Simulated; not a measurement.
# C3H6GeO: the cost of one run

All numbers are computed with the Python package of the program. Level of theory: wB97X/def2-SVP.

### Step 1. The system

Bond lengths: C1–C2 1.332 Å, C2–Ge3 1.923 Å, Ge3–C4 1.919 Å, C4–O5 1.219 Å, C1–H6 1.085 Å, C1–H7 1.085 Å, C2–H8 1.085 Å, Ge3–H9 1.550 Å, Ge3–H10 1.550 Å, C4–H11 1.084 Å. Angles (14 of 15 angles, heavy atoms first): C1–C2–Ge3 120.8°, C2–Ge3–C4 109.3°, Ge3–C4–O5 120.0°, C1–C2–H8 120.0°, Ge3–C2–H8 119.2°, C2–C1–H6 120.8°, C2–C1–H7 120.0°, C2–Ge3–H9 109.4°, C2–Ge3–H10 109.9°, C4–Ge3–H9 109.5°, C4–Ge3–H10 109.4°, Ge3–C4–H11 120.0°, O5–C4–H11 120.0°, H6–C1–H7 119.1°.

The script holds or builds the structure itself.

### Step 2. The script

Input file deck.py:

```python
"""Run C3H6GeO from an input written out key by key."""

import dft as az

DECK = """
crystal:
  periodic: [false, false, false]
  atoms:
    - { symbol: C, position_ang: [-2.0639, 0.1808, -0.2245] }
    - { symbol: C, position_ang: [-1.0179, -0.2053, 0.5048] }
    - { symbol: Ge, position_ang: [0.719, 0.5722, 0.2248] }
    - { symbol: C, position_ang: [1.9394, -0.7919, -0.3533] }
    - { symbol: O, position_ang: [3.1034, -0.5106, -0.5835] }
    - { symbol: H, position_ang: [-1.9586, 0.9456, -0.9873] }
    - { symbol: H, position_ang: [-3.037, -0.2703, -0.06] }
    - { symbol: H, position_ang: [-1.1375, -0.9753, 1.2599] }
    - { symbol: H, position_ang: [1.226, 1.1894, 1.5529] }
    - { symbol: H, position_ang: [0.6335, 1.6777, -0.8585] }
    - { symbol: H, position_ang: [1.5937, -1.8124, -0.4754] }
basis:
  gaussian: { orbitals: def2-SVP, nuclear_model: gaussian }
hamiltonian:
  xc: { name: wB97X }
"""

session = az.Session.from_yaml(DECK)
summary = session.plan(threads=1).execute().report

print("reference energy %16.6f eV" % summary["reference_energy_ev"])
print("total energy     %16.6f eV" % summary["free_energy_ev"])
print("occupied orbitals outside the frozen core (up, down):", summary["n_occupied"], " frozen:", summary["n_frozen"], " virtual:", summary["n_virtual"])
symbols = ["C", "C", "Ge", "C", "O", "H", "H", "H", "H", "H", "H"]
field = summary["mean_field"]
print("<S^2> =", round(abs(field["state"]["spin_squared"]), 4), " all-electron relativity setting:", field["relativity"])
print("passes:", field["passes"])
if "symmetry" in field:
    print("occupied orbitals by irrep:", field["symmetry"]["occupied"])
```

### Step 3. Running it

Command:

```sh
$ python deck.py
```

Q: Estimate wall time and peak memory on 1 thread of Intel Xeon 6975P-C (Granite Rapids), shared host.

About 6.5 s, with a peak of 0.39 GiB.
